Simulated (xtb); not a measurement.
**A workflow on GaN2H5O (SMILES [NH2][Ga]([NH2])[OH])**

Aim: a geometry optimisation (GFN2-xTB), then vibrational wavenumbers, then vibrational wavenumbers (GFN2-xTB) of GaN2H5O. 

The calculation is run with xtb 6.7.1 later snapshot.

### Step 1. The molecule

GaN2H5O: 9 atoms, total charge 0, spin state singlet. As SMILES, `[NH2][Ga]([NH2])[OH]`. The shape comes from GFN2-xTB, which is rough for such elements, and wasn't checked as a minimum. The run starts from this shape.

Bond lengths: N1–Ga2 1.836 Å, Ga2–N3 1.845 Å, Ga2–O4 1.739 Å, N1–H5 1.015 Å, N1–H6 1.014 Å, N3–H7 1.015 Å, N3–H8 1.013 Å, O4–H9 0.955 Å. Angles: N1–Ga2–N3 124.7°, N1–Ga2–O4 114.2°, N3–Ga2–O4 121.1°, Ga2–N1–H5 113.5°, Ga2–N1–H6 117.6°, Ga2–N3–H7 117.5°, Ga2–N3–H8 117.0°, Ga2–O4–H9 126.6°, H5–N1–H6 108.7°, H7–N3–H8 108.3°.

### Step 2. A geometry optimisation at GFN2-xTB (run 1)

The input, .CHRG:

```
0
```

The input, .UHF:

```
0
```

The input, start.xyz:

```xyz
9
start
N      0.04215000     1.52535000    -0.96130000
Ga     0.21039000    -0.01023000     0.03179000
N     -1.18854000    -1.11839000     0.49919000
O      1.83691000    -0.35546000     0.54003000
H      0.82147000     2.16629000    -0.85005000
H     -0.82251000     2.04766000    -0.87615000
H     -0.98452000    -2.10563000     0.61789000
H     -2.04344000    -1.03214000    -0.03716000
H      2.12809000    -1.11746000     1.03576000
```

Launch:

```console
$ xtb start.xyz --opt vtight > out.txt
```

Log:

```text
* xtb version 6.7.1
   ID    Z sym.   atoms
    1    7 N      1, 3
    2   31 Ga     2
    3    8 O      4
    4    1 H      5-9

           -------------------------------------------------
          |                Calculation Setup                |
           -------------------------------------------------

          program call               : xtb start.xyz --opt vtight
          coordinate file            : start.xyz
          omp threads                :                     1

           -------------------------------------------------
          |                 G F N 2 - x T B                 |
           -------------------------------------------------

      * Hamiltonian:
        H0-scaling (s, p, d)           1.850000    2.230000    2.230000
        zeta-weighting                 0.500000
      * Dispersion:
        s8                             2.700000
        a1                             0.520000
        a2                             5.000000
        s9                             5.000000
      * Repulsion:
        kExp                           1.500000    1.000000
        rExp                           1.000000
      * Coulomb:
        alpha                          2.000000
        third order                    shell-resolved
        anisotropic                    true
        a3                             3.000000
        a5                             4.000000
        cn-shift                       1.200000
        cn-exp                         4.000000
        max-rad                        5.000000

          ...................................................
          :                      SETUP                      :
          :.................................................:
          :  # basis functions                  27          :
          :  # atomic orbitals                  26          :
          :  # shells                           14          :
          :  # electrons                        24          :
          :  max. iterations                   250          :
          :  Hamiltonian                  GFN2-xTB          :
          :  restarted?                      false          :
          :  GBSA solvation                  false          :
          :  PC potential                    false          :
          :  electronic temp.          300.0000000     K    :
          :  accuracy                    1.0000000          :
          :  -> integral cutoff          0.2500000E+02      :
          :  -> integral neglect         0.1000000E-07      :
          :  -> SCF convergence          0.1000000E-05 Eh   :
          :  -> wf. convergence          0.1000000E-03 e    :
          :  Broyden damping             0.4000000          :
          :  net charge                          0          :
          :  unpaired electrons                  0          :
          ...................................................

 iter      E             dE          RMSdq      gap      omega  full diag
   1    -13.7352520 -0.137353E+02  0.106E+01    3.31       0.0  T
   2    -13.7907795 -0.555274E-01  0.640E+00    4.39       1.0  T
   3    -13.7977596 -0.698018E-02  0.359E+00    3.84       1.0  T
[... 7 lines of this table left out ...]
  11    -13.7993405 -0.667676E-09  0.687E-04    3.93      48.5  T

   *** convergence criteria satisfied after 11 iterations ***

         #    Occupation            Energy/Eh            Energy/eV
      -------------------------------------------------------------
         1        2.0000           -0.6696433             -18.2219
       ...           ...                  ...                  ...
         6        2.0000           -0.5160484             -14.0424
         7        2.0000           -0.5082574             -13.8304
         8        2.0000           -0.4582545             -12.4697
[... 8 lines of this table left out ...]
        17                          0.0668961               1.8203
       ...                                ...                  ...
        26                          1.1614506              31.6047
      -------------------------------------------------------------
                  HL-Gap            0.1445928 Eh            3.9346 eV
             Fermi-level           -0.3220651 Eh           -8.7638 eV

 SCC (total)                   0 d,  0 h,  0 min,  0.003 sec
 SCC setup                      ...        0 min,  0.000 sec (  1.679%)
 Dispersion                     ...        0 min,  0.000 sec (  0.836%)
 classical contributions        ...        0 min,  0.000 sec (  0.182%)
 integral evaluation            ...        0 min,  0.000 sec ( 13.722%)
 iterations                     ...        0 min,  0.002 sec ( 56.418%)
 molecular gradient             ...        0 min,  0.001 sec ( 24.165%)
 printout                       ...        0 min,  0.000 sec (  2.700%)

[... 3 lines left out ...]
         :: total energy             -13.691043379625 Eh    ::
[... 32 lines left out ...]
          :   energy convergence         0.1000000E-06 Eh   :
          :   grad. convergence          0.2000000E-03 Eh/α :
[... 26 lines left out ...]
 * total energy  :   -13.6910434 Eh     change       -0.8699867E-09 Eh
[... 16 lines left out ...]
 * total energy  :   -13.6910446 Eh     change       -0.1229373E-05 Eh
[... 16 lines left out ...]
 * total energy  :   -13.6910450 Eh     change       -0.3822888E-06 Eh
[... 16 lines left out ...]
 * total energy  :   -13.6910453 Eh     change       -0.2727405E-06 Eh
[... 16 lines left out ...]
 * total energy  :   -13.6910453 Eh     change       -0.8038734E-07 Eh
[... 4 lines left out ...]
   *** GEOMETRY OPTIMIZATION CONVERGED AFTER 5 ITERATIONS ***
[... 2 lines left out ...]
 total energy gain   :        -0.0000020 Eh       -0.0012 kcal/mol
[... 15 lines left out ...]
 final structure:
[... 31 lines left out ...]
          |                Final Singlepoint                |
[... 18 lines left out ...]
          :  -> SCF convergence          0.1000000E-05 Eh   :
          :  -> wf. convergence          0.1000000E-03 e    :
[... 10 lines left out ...]
   *** convergence criteria satisfied after 3 iterations ***
[... 16 lines left out ...]
 SCC (total)                   0 d,  0 h,  0 min,  0.002 sec
 SCC setup                      ...        0 min,  0.000 sec (  1.755%)
 Dispersion                     ...        0 min,  0.000 sec (  0.931%)
 classical contributions        ...        0 min,  0.000 sec (  0.279%)
 integral evaluation            ...        0 min,  0.000 sec ( 21.030%)
 iterations                     ...        0 min,  0.001 sec ( 33.229%)
 molecular gradient             ...        0 min,  0.001 sec ( 39.188%)
 printout                       ...        0 min,  0.000 sec (  3.087%)

         :::::::::::::::::::::::::::::::::::::::::::::::::::::
         ::                     SUMMARY                     ::
         :::::::::::::::::::::::::::::::::::::::::::::::::::::
         :: total energy             -13.691045345288 Eh    ::
         :: gradient norm              0.000035836657 Eh/a0 ::
         :: HOMO-LUMO gap              3.933774431850 eV    ::
         ::.................................................::
         :: SCC energy               -13.799343981369 Eh    ::
         :: -> isotropic ES            0.067453655317 Eh    ::
         :: -> anisotropic ES         -0.000971357925 Eh    ::
         :: -> anisotropic XC          0.004389266500 Eh    ::
         :: -> dispersion             -0.003691118101 Eh    ::
         :: repulsion energy           0.108298636081 Eh    ::
         :: add. restraining           0.000000000000 Eh    ::
         :: total charge               0.000000000000 e     ::
         :::::::::::::::::::::::::::::::::::::::::::::::::::::

           -------------------------------------------------
          |                Property Printout                |
           -------------------------------------------------

    * Orbital Energies and Occupations

         #    Occupation            Energy/Eh            Energy/eV
      -------------------------------------------------------------
         1        2.0000           -0.6696481             -18.2221
         2        2.0000           -0.6101923             -16.6042
         3        2.0000           -0.5942108             -16.1693
[... 19 lines of this table left out ...]
        23                          0.2436341               6.6296
       ...                                ...                  ...
        26                          1.1612552              31.5994
      -------------------------------------------------------------
                  HL-Gap            0.1445636 Eh            3.9338 eV
             Fermi-level           -0.3221486 Eh           -8.7661 eV

     #   Z          covCN         q      C6AA      α(0)
     1   7          2.527    -0.336    28.677     7.953
     2  31          2.379     0.072   216.934    33.030
     3   7          2.527    -0.348    28.994     7.997
[... 5 lines of this table left out ...]
     9   1          0.808     0.317     0.672     1.288

 Mol. C6AA /au·bohr⁶  :       1202.864164
 Mol. C8AA /au·bohr⁸  :      58287.255473
 Mol. α(0) /au        :         63.391660

Wiberg/Mayer (AO) data.
largest (>0.10) Wiberg bond orders for each atom

 ---------------------------------------------------------------------------
     #   Z sym  total        # sym  WBO       # sym  WBO       # sym  WBO
 ---------------------------------------------------------------------------
     1   7      3.246 --     2      1.173     6      0.919     5      0.912
                             3      0.151
     2  31      3.754 --     4      1.232     1      1.173     3      1.143
     3   7      3.236 --     2      1.143     8      0.925     7      0.916
                             1      0.151
     4   8      2.274 --     2      1.232     9      0.857
     5   1      0.962 --     1      0.912
     6   1      0.967 --     1      0.919
     7   1      0.966 --     3      0.916
     8   1      0.968 --     3      0.925
     9   1      0.900 --     4      0.857
 ---------------------------------------------------------------------------

Topologies differ in total number of bonds
Writing topology from bond orders to xtbtopo.mol

molecular dipole:
                 x           y           z       tot (Debye)
 q only:       -0.493      -0.175       0.038
   full:       -0.520      -0.298       0.107       1.547
molecular quadrupole (traceless):
                xx          xy          yy          xz          yz          zz
 q only:       -1.278      -0.785       5.040       1.991      -2.730      -3.762
  q+dip:       -1.340      -0.914       7.321       3.107      -2.488      -5.982
   full:       -2.208      -1.748       7.188       3.057      -0.762      -4.980

           -------------------------------------------------
          |                Geometry Summary                 |
           -------------------------------------------------

      molecular mass/u    :      118.7755812
   center of mass at/Å    :        0.2275932      -0.0065193       0.0362277
  moments of inertia/u·Å² :        0.8098153E+02   0.9326968E+02   0.1732218E+03
rotational constants/cm⁻¹ :        0.2081664E+00   0.1807408E+00   0.9731820E-01

 * 8 selected distances

     #   Z          #   Z                                           value/Å
     1   7          2  31                                         1.8372086
     2  31          3   7                                         1.8449935 (max)
     2  31          4   8                                         1.7389107
     1   7          5   1                                         1.0153988
     1   7          6   1                                         1.0142746
     3   7          7   1                                         1.0146430
     3   7          8   1                                         1.0123716
     4   8          9   1                                         0.9543734 (min)

 * 4 distinct bonds (by element types)

   Z      Z             #   av. dist./Å        max./Å        min./Å
   1 H    7 N           4     1.0141720     1.0153988     1.0123716
   1 H    8 O           1     0.9543734     0.9543734     0.9543734
   7 N   31 Ga          2     1.8411011     1.8449935     1.8372086
   8 O   31 Ga          1     1.7389107     1.7389107     1.7389107

optimized geometry written to: xtbopt.xyz

           -------------------------------------------------
          | TOTAL ENERGY              -13.691045345288 Eh   |
          | GRADIENT NORM               0.000035836657 Eh/α |
          | HOMO-LUMO GAP               3.933774431850 eV   |
           -------------------------------------------------

------------------------------------------------------------------------
------------------------------------------------------------------------
 total:
 * wall-time:     0 d,  0 h,  0 min,  0.023 sec
 *  cpu-time:     0 d,  0 h,  0 min,  0.023 sec
 * ratio c/w:     1.000 speedup
 SCF:
 * wall-time:     0 d,  0 h,  0 min,  0.003 sec
 *  cpu-time:     0 d,  0 h,  0 min,  0.003 sec
 * ratio c/w:     1.000 speedup
 ANC optimizer:
 * wall-time:     0 d,  0 h,  0 min,  0.014 sec
 *  cpu-time:     0 d,  0 h,  0 min,  0.014 sec
 * ratio c/w:     1.000 speedup
```

Standard error:

```text
normal termination of xtb
```

It also wrote xtbopt.xyz:

```text
9
 energy: -13.691045345288 gnorm: 0.000035836657 xtb: 6.7.1
N            0.04106952268636        1.52426011211269       -0.96357679922476
Ga           0.20968164291126       -0.01054677982746        0.03204987500832
N           -1.18784542181139       -1.12033018626509        0.50034405221074
O            1.83643720508404       -0.35354725806334        0.54178198257444
H            0.82309614828167        2.16275155382555       -0.85495990272439
H           -0.82134274439005        2.05013130452489       -0.87161286174517
H           -0.98399279661831       -2.10832645247731        0.60900761002392
H           -2.04431025777919       -1.02973200816958       -0.03177997051496
H            2.12720670163561       -1.11467028566035        1.03874601439186
```

It took 0.034 s on 1 thread of Arm Neoverse V2, shared host.

Steps, from the record of the run:

```tsv
step	energy from the first frame kept (eV)
0	0.0000
1	0.0000
2	0.0000
3	-0.0001
4	-0.0001
```

After the run. Bond lengths: N1–Ga2 1.837 Å, Ga2–N3 1.845 Å, Ga2–O4 1.739 Å, N1–H5 1.015 Å, N1–H6 1.014 Å, N3–H7 1.015 Å, N3–H8 1.012 Å, O4–H9 0.954 Å. Angles: N1–Ga2–N3 124.8°, N1–Ga2–O4 114.2°, N3–Ga2–O4 121.0°, Ga2–N1–H5 113.4°, Ga2–N1–H6 117.5°, Ga2–N3–H7 117.4°, Ga2–N3–H8 117.0°, Ga2–O4–H9 126.5°, H5–N1–H6 108.6°, H7–N3–H8 108.3°.

[end of part 1 of 2]
